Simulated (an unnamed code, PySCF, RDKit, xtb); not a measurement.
# C2LiNaO: a search for the lowest isomer, part 2 of 2

Task: start from the formula C2LiNaO, draw up candidate structures, narrow them down in stages, and characterise the one that lies lowest at 298.15 K.

xtb, the unnamed code and PySCF; isolated molecules. The steps go on from the part before.

## Step 11: Density, orbitals and dipole (PBE0/def2-TZVPD)

Contents of input.yaml:

```yaml
basis:
  gaussian:
    orbitals: def2-TZVPD
crystal:
  periodic: [false, false, false]
  atoms:
    - {symbol: C, position_ang: [-1.337485, -1.083898, -2.463509]}
    - {symbol: C, position_ang: [-0.296039, -1.198112, -1.677726]}
    - {symbol: Li, position_ang: [0.280294, -0.710121, 0.002016]}
    - {symbol: Na, position_ang: [0.992730, -2.399069, -3.098539]}
    - {symbol: O, position_ang: [-2.324059, -0.954114, -3.159137]}
hamiltonian:
  xc: {name: PBE0}
output: {forces: true, orbitals: {seedname: orbitals}}
```

Command:

```
$ dft run input.yaml --threads 1 --pin off --max-ram 2610MiB --events-out events.jsonl --progress --plain --runs-dir runs
```

Standard output, cut to the lines that bear on the results:

```text
Warning: RAYON_NUM_THREADS=1 ignored (pool sized by the plan → 1); use --threads N
Functional definition: PBE0
  name "PBE0"
[...]
1027 factors; their error is unknown
[...]
mean field -8734.45277698 eV, -320.9852191294 hartree, gradient 5.5e-5 eV, S^2 0.000000; 0 other end points of the search recorded, 0 dependent functions left out
[...]
reference -8734.45282921 eV, -320.9852210487 hartree; 17, 17 occupied and 149, 149 virtual orbitals, 1027 factors
Total energy: -8734.45282921 eV, -320.9852210487 hartree
Atom 0 at    -1.337485    -1.083898    -2.463509 Å, force     0.418170     0.038817     0.506760 eV/Å
Atom 1 at    -0.296039    -1.198112    -1.677726 Å, force    -1.195416     0.024743    -1.142163 eV/Å
Atom 2 at     0.280294    -0.710121     0.002016 Å, force    -0.086735     0.022005    -0.037227 eV/Å
Atom 3 at     0.992730    -2.399069    -3.098539 Å, force    -0.170114     0.095353     0.044870 eV/Å
Atom 4 at    -2.324059    -0.954114    -3.159137 Å, force     1.034094    -0.180918     0.627760 eV/Å
Dipole moment:     1.817040    -0.543822     0.592793 e Å
```

Wall time 6.6 s (1 thread of Arm Neoverse V1, shared host).

## Step 12: Frequencies after a tight-binding relaxation (GFN2-xTB)

Contents of start.xyz:

```xyz
5
c514a
C     -1.337485    -1.083898    -2.463509
C     -0.296039    -1.198112    -1.677726
Li     0.280294    -0.710121     0.002016
Na     0.992730    -2.399069    -3.098539
O     -2.324059    -0.954114    -3.159137
```

Command:

```
$ xtb start.xyz --gfn 2 --ohess tight
```

Standard output, cut to the lines that bear on the results:

```text
* xtb version 6.7.1
[...]
          :  # basis functions                  20          :
[...]
          :  # electrons                        16          :
[...]
          :  Hamiltonian                  GFN2-xTB          :
[...]
          :  net charge                          0          :
          :  unpaired electrons                  0          :
[...]
   *** convergence criteria satisfied after 16 iterations ***
[...]
   *** GEOMETRY OPTIMIZATION CONVERGED AFTER 21 ITERATIONS ***
[...]
   *** convergence criteria satisfied after 3 iterations ***
[...]
         ::                     SUMMARY                     ::
         :::::::::::::::::::::::::::::::::::::::::::::::::::::
         :: total energy              -8.757305211572 Eh    ::
         :: gradient norm              0.000153940789 Eh/a0 ::
         :: HOMO-LUMO gap              0.995878981364 eV    ::
         ::.................................................::
         :: SCC energy                -8.887516537053 Eh    ::
         :: -> isotropic ES            0.099759731813 Eh    ::
         :: -> anisotropic ES          0.010683574465 Eh    ::
         :: -> anisotropic XC         -0.005013088938 Eh    ::
         :: -> dispersion             -0.002043767063 Eh    ::
         :: repulsion energy           0.130211325481 Eh    ::
         :: add. restraining           0.000000000000 Eh    ::
         :: total charge               0.000000000003 e     ::
         :::::::::::::::::::::::::::::::::::::::::::::::::::::
[...]
         8        2.0000           -0.2770494              -7.5389 (HOMO)
         9                         -0.2404516              -6.5430 (LUMO)
[...]
     #   Z          covCN         q      C6AA      α(0)
     1   6          2.571     0.140    24.976     8.170
     2   6          2.498    -0.437    41.404    10.510
     3   3          1.340     0.278    39.218    18.946
     4  11          2.025     0.496    70.796    27.229
     5   8          0.869    -0.477    23.279     6.469
[...]
          | TOTAL ENERGY               -8.757305211572 Eh   |
          | TOTAL ENTHALPY             -8.737678346509 Eh   |
          | TOTAL FREE ENERGY          -8.775682775765 Eh   |
          | GRADIENT NORM               0.000153941926 Eh/α |
[...]
```

## Step 13: Electronic excitations (TD-B3LYP/def2-SVPD)

An in-house driver calls PySCF's response routines at TD-B3LYP/def2-SVPD; it has no typed input.

Standard output:

```text
coarse grid: 5960 points
cycle   1  E = -320.8342472594  dE =  4.782e-01  |g| = 8.551e-01  |ddm| = 2.807e+00
cycle   2  E = -318.3792059462  dE =  2.455e+00  |g| = 2.211e+00  |ddm| = 7.131e+00
cycle   3  E = -320.8813400271  dE = -2.502e+00  |g| = 6.946e-01  |ddm| = 6.839e+00
cycle   4  E = -321.0065143576  dE = -1.252e-01  |g| = 2.451e-01  |ddm| = 8.061e-01
cycle   5  E = -321.0146988132  dE = -8.184e-03  |g| = 2.409e-01  |ddm| = 7.995e-01
cycle   6  E = -321.0311844573  dE = -1.649e-02  |g| = 2.937e-02  |ddm| = 2.733e-01
cycle   7  E = -321.0313946216  dE = -2.102e-04  |g| = 7.525e-03  |ddm| = 4.456e-02
cycle   8  E = -321.0314151841  dE = -2.056e-05  |g| = 9.596e-04  |ddm| = 1.552e-02
cycle   9  E = -321.0314154903  dE = -3.063e-07  |g| = 1.560e-04  |ddm| = 2.340e-03
final grid: 55792 points
cycle  10  E = -321.0735961812  dE = -2.156e-05  |g| = 3.372e-03  |ddm| = 6.933e-02
cycle  11  E = -321.0735822218  dE =  1.396e-05  |g| = 8.246e-03  |ddm| = 1.113e-02
cycle  12  E = -321.0735988812  dE = -1.666e-05  |g| = 8.274e-04  |ddm| = 7.848e-03
cycle  13  E = -321.0735990736  dE = -1.924e-07  |g| = 2.284e-04  |ddm| = 1.337e-03
cycle  14  E = -321.0735990919  dE = -1.831e-08  |g| = 5.132e-05  |ddm| = 5.031e-04
cycle  15  E = -321.0735990929  dE = -9.350e-10  |g| = 9.645e-06  |ddm| = 1.030e-04
converged SCF energy = -321.0735990929

Static polarisability (au): isotropic 89.765, principal 65.850 89.227 114.219

Singlet excitations
state   eV       nm        f      main configurations
  1   1.4403    860.8   0.01132   H->L 0.99
  2   1.9190    646.1   0.00802   H->L+1 0.99
  3   2.1152    586.2   0.10905   H-1->L 0.91
  4   2.4834    499.3   0.01344   H-1->L+1 0.92
  5   2.9658    418.0   0.00069   H->L+2 0.98
  6   3.2931    376.5   0.04438   H->L+3 0.67, H-1->L+2 0.28
  7   3.4405    360.4   0.02579   H->L+4 0.42, H-1->L+2 0.39, H->L+3 0.18
  8   3.5176    352.5   0.01719   H-1->L+3 0.96

Triplet excitations (Tamm-Dancoff, eV): 1.3613 1.7459 1.9494
```

The roots found:

```
excited state  energy (eV)  strength
            1        1.440    0.0113
            2        1.919    0.0080
            3        2.115    0.1090
            4        2.483    0.0134
            5        2.966    0.0007
            6        3.293    0.0444
            7        3.441    0.0258
            8        3.518    0.0172
```

## Step 14: NMR shieldings (GIAO PBE0/pcSseg-1)

An in-house driver calls PySCF's response routines at GIAO PBE0/pcSseg-1; it has no typed input.

Standard output:

```text
coarse grid: 5960 points
cycle   1  E = -320.6925147539  dE =  4.764e-01  |g| = 8.282e-01  |ddm| = 2.062e+00
cycle   2  E = -318.7065167690  dE =  1.986e+00  |g| = 2.061e+00  |ddm| = 3.056e+00
cycle   3  E = -320.7540199775  dE = -2.048e+00  |g| = 6.126e-01  |ddm| = 2.932e+00
cycle   4  E = -320.8475116586  dE = -9.349e-02  |g| = 2.350e-01  |ddm| = 6.003e-01
cycle   5  E = -320.8592658182  dE = -1.175e-02  |g| = 1.926e-01  |ddm| = 4.682e-01
cycle   6  E = -320.8682856157  dE = -9.020e-03  |g| = 2.359e-02  |ddm| = 1.529e-01
cycle   7  E = -320.8683932228  dE = -1.076e-04  |g| = 7.208e-03  |ddm| = 2.366e-02
cycle   8  E = -320.8684076531  dE = -1.443e-05  |g| = 1.834e-03  |ddm| = 7.403e-03
cycle   9  E = -320.8684085701  dE = -9.170e-07  |g| = 2.963e-04  |ddm| = 1.869e-03
final grid: 55792 points
cycle  10  E = -320.9008978658  dE = -6.661e-06  |g| = 1.059e-02  |ddm| = 2.118e-02
cycle  11  E = -320.9008007149  dE =  9.715e-05  |g| = 2.377e-02  |ddm| = 2.294e-02
cycle  12  E = -320.9009184558  dE = -1.177e-04  |g| = 2.180e-03  |ddm| = 1.740e-02
cycle  13  E = -320.9009196394  dE = -1.184e-06  |g| = 4.659e-04  |ddm| = 2.145e-03
cycle  14  E = -320.9009196872  dE = -4.785e-08  |g| = 9.390e-05  |ddm| = 3.790e-04
cycle  15  E = -320.9009196891  dE = -1.820e-09  |g| = 4.021e-05  |ddm| = 1.078e-04
cycle  16  E = -320.9009196895  dE = -4.598e-10  |g| = 1.000e-05  |ddm| = 4.292e-05
converged SCF energy = -320.9009196895

GIAO shielding tensors (ppm)
atom      isotropic    diamagn.    paramagn.     s11        s22        s33       span
  0 C       26.419     255.133    -228.714    -99.560    -95.151    273.967    373.527
  1 C      187.826     261.515     -73.689    147.402    155.223    260.852    113.449
  2 Li      86.466     101.069     -14.602     74.813     78.772    105.814     31.001
  3 Na     568.426     626.721     -58.294    541.606    547.772    615.901     74.295
  4 O      167.379     403.778    -236.399     70.259     83.012    348.865    278.606
```

Isotropic shieldings (absolute, not shifts):

```
atoms  shielding (ppm)
   C1             26.4
   C2            187.8
  Li3             86.5
  Na4            568.4
   O5            167.4
```

## Step 15: The cation at the same geometry (PBE0/def2-TZVPD)

input.yaml, as its differences from that of step 11:

```diff
@@ -1,4 +1 @@
-basis:
-  gaussian:
-    orbitals: def2-TZVPD
 crystal:
@@ -11,4 +8,10 @@
     - {symbol: O, position_ang: [-2.324059, -0.954114, -3.159137]}
+basis:
+  gaussian:
+    orbitals: def2-TZVPD
+total_charge: 1
+magnetization:
+  spin_polarized: true
+  initial_magnetization: 1
 hamiltonian:
   xc: {name: PBE0}
-output: {forces: true, orbitals: {seedname: orbitals}}
```

Command:

```
$ dft run input.yaml --threads 1 --pin off --max-ram 2610MiB --events-out events.jsonl --progress --plain --runs-dir runs
```

Standard output:

```text
Warning: RAYON_NUM_THREADS=1 ignored (pool sized by the plan → 1); use --threads N
[... 2 set-up lines as earlier in the session ...]
  parameter a = 0.25
  parameter kappa = 0.804
  parameter beta = 0.06672455060314922
  exchange = (1 - a)*pbe_x(kappa = kappa, mu = beta*pi^2/3) + a*exact_x
  correlation = pbe_c(beta = beta)
1027 factors; their error is unknown
mean field evaluation 1: about -8717.3464 eV, gradient 5.2e1 eV
mean field evaluation 2: about -8673.2233 eV, gradient 1.0e2 eV
mean field evaluation 4: about -8727.7027 eV, gradient 1.4e1 eV
mean field evaluation 8: about -8728.5836 eV, gradient 1.5e-1 eV
mean field evaluation 16: about -8728.6252 eV, gradient 2.3e-3 eV
mean field evaluation 32: about -8728.6252 eV, gradient 5.4e-6 eV
mean field -8728.62517993 eV, -320.7710588876 hartree, gradient 5.4e-6 eV, S^2 0.762039; 1 other end points of the search recorded, 0 dependent functions left out
reference -8728.62522431 eV, -320.7710605186 hartree; 17, 16 occupied and 149, 150 virtual orbitals, 1027 factors
Total energy: -8728.62522431 eV, -320.7710605186 hartree
```

It took 22 s on 1 thread of Arm Neoverse V1, shared host; peak memory 0.52 GiB.

Difference from the parent: 5.83 eV.

## Step 16: The anion at the same geometry (PBE0/def2-TZVPD)

input.yaml, as its differences from that of step 15:

```diff
@@ -9,9 +9,6 @@
 basis:
-  gaussian:
-    orbitals: def2-TZVPD
-total_charge: 1
-magnetization:
-  spin_polarized: true
-  initial_magnetization: 1
-hamiltonian:
-  xc: {name: PBE0}
+  gaussian: {orbitals: def2-TZVPD}
+total_charge: -1
+magnetization: {spin_polarized: true, initial_magnetization: 1}
+hamiltonian: {xc: pbe0}
+scf: {lower_state_search: off}
```

Command:

```
$ dft run input.yaml --threads 1 --pin off --max-ram 2610MiB --events-out events.jsonl --progress --plain --runs-dir runs
```

Standard output, cut to the lines that bear on the results:

```text
Warning: RAYON_NUM_THREADS=1 ignored (pool sized by the plan → 1); use --threads N
[... 2 set-up lines as earlier in the session ...]
[...]
1027 factors; their error is unknown
[...]
mean field -8735.02667700 eV, -321.0063095661 hartree, gradient 2.8e-6 eV, S^2 0.753618; 0 other end points of the search recorded, 0 dependent functions left out
reference -8735.02674283 eV, -321.0063119851 hartree; 18, 17 occupied and 148, 149 virtual orbitals, 1027 factors
Total energy: -8735.02674283 eV, -321.0063119851 hartree
Checks for a lower state left out: stability, starts, cluster_reference, orbital_swaps, neighbouring_geometries, increment
```

Wall time 7.2 s (1 thread of Arm Neoverse V1, shared host).

Parent less the species with the added electron: 0.57 eV.

## Step 17: The triplet at the same geometry (PBE0/def2-TZVPD)

input.yaml, as its differences from that of step 16:

```diff
@@ -10,5 +10,3 @@
   gaussian: {orbitals: def2-TZVPD}
-total_charge: -1
-magnetization: {spin_polarized: true, initial_magnetization: 1}
 hamiltonian: {xc: pbe0}
-scf: {lower_state_search: off}
+magnetization: {spin_polarized: true, initial_magnetization: 2}
```

Command:

```
$ dft run input.yaml --threads 1 --pin off --max-ram 2610MiB --events-out events.jsonl --progress --plain --runs-dir runs
```

Standard output, cut to the lines that bear on the results:

```text
Warning: RAYON_NUM_THREADS=1 ignored (pool sized by the plan → 1); use --threads N
[... 7 set-up lines as earlier in the session ...]
1027 factors; their error is unknown
mean field evaluation 1: about -8719.7628 eV, gradient 4.2e1 eV
mean field evaluation 2: about -8647.9707 eV, gradient 8.9e1 eV
mean field evaluation 4: about -8731.8616 eV, gradient 1.4e1 eV
mean field evaluation 8: about -8732.7187 eV, gradient 1.8e-1 eV
mean field evaluation 16: about -8732.7605 eV, gradient 2.7e-3 eV
mean field evaluation 32: about -8732.4131 eV, gradient 5.3e-3 eV
mean field -8732.76048169 eV, -320.9230284244 hartree, gradient 2.1e-5 eV, S^2 2.009832; 5 other end points of the search recorded, 0 dependent functions left out
reference -8732.76052651 eV, -320.9230300717 hartree; 18, 16 occupied and 148, 150 virtual orbitals, 1027 factors
Total energy: -8732.76052651 eV, -320.9230300717 hartree
```

It took 36 s on 1 thread of Arm Neoverse V1, shared host; peak memory 0.52 GiB.

It lies 1.69 eV above the singlet.

## Step 18: Stability of the closed-shell solution (PBE0/def2-SVP)

Contents of run.py:

```python
from pyscf import gto, dft

system = gto.M(
    atom=[
    ('C', (-1.337485, -1.083898, -2.463509)),
    ('C', (-0.296039, -1.198112, -1.677726)),
    ('Li', (0.280294, -0.710121, 0.002016)),
    ('Na', (0.992730, -2.399069, -3.098539)),
    ('O', (-2.324059, -0.954114, -3.159137)),
],
    spin=0,
    verbose=3,
    basis='def2-svp',
    max_memory=1860,
)

mf = dft.RKS(system, xc='pbe0')
mf = mf.density_fit(auxbasis='def2-universal-jkfit')
mf.max_cycle = 100
mf.grids.level = 3
mf.kernel()
if not mf.converged:
    mf = mf.newton().run(mf.mo_coeff, mf.mo_occ)

energy = mf.e_tot
print('Final energy', energy)
mo_i, mo_e, stable_i, stable_e = mf.stability(internal=True, external=True, return_status=True)
print('stable: internal', stable_i, 'external', stable_e)
```

Command:

```
$ OMP_NUM_THREADS=1 python run.py
```

Standard output:

```text
converged SCF energy = -320.742885330296
Final energy -320.74288533029574
<class 'pyscf.df.df_jk.DFRKS'> wavefunction is stable in the internal stability analysis
<class 'pyscf.df.df_jk.DFRKS'> wavefunction is stable in the real -> complex stability analysis
<class 'pyscf.df.df_jk.DFRKS'> wavefunction is stable in the RHF/RKS -> UHF/UKS stability analysis
stable: internal True external True
```

## Step 19: Results

The summary covers parts 1 to 2.

| quantity | value |
| --- | --- |
| lowest structure found | [Li][C]1[Na][C]1[O] ‡, singlet, Cs |
| funnel | 46 starts, 16 minima at GFN2-xTB, 15 screening runs, 6 relaxed, 1 ranked |
| harmonic wavenumbers, lowest and highest (BLYP-D3(BJ)/def2-SVP) | 67 and 2008 cm⁻¹ |
| rotational constants, same geometry | 0.218, 0.1226, 0.07845 cm⁻¹ |
| dipole moment (PBE0/def2-TZVPD) | 9.54 D |
| HOMO energy (PBE0/def2-TZVPD) | -3.98 eV |
| LUMO energy (PBE0/def2-TZVPD) | -1.35 eV |
| HOMO–LUMO gap (PBE0/def2-TZVPD) | 2.62 eV |
| lowest excitation (TD-B3LYP/def2-SVPD) | 1.44 eV (f = 0.011) |
| strongest of the states computed, same level | 2.12 eV (f = 0.109) |
| lowest triplet excitation, same level, Tamm-Dancoff | 1.36 eV |
| vertical ionisation energy | 5.83 eV |
| vertical electron affinity | 0.57 eV |
| vertical triplet less singlet | +1.69 eV |

**Reading.** The lowest structure found is `[Li][C]1[Na][C]1[O]` ‡. Only this structure reached the final ranking, so no rival was compared at the last level. The search is not exhaustive (a finite list of starts, one conformer a finalist), so a lower isomer can't be ruled out. Bonds to the alkali or alkaline-earth atom are largely ionic, and its place along soft bends is ill-defined.

‡ marks the bonded skeleton alone, with all bonds drawn single: no Lewis structure was assigned that passes a check against the bond lengths.
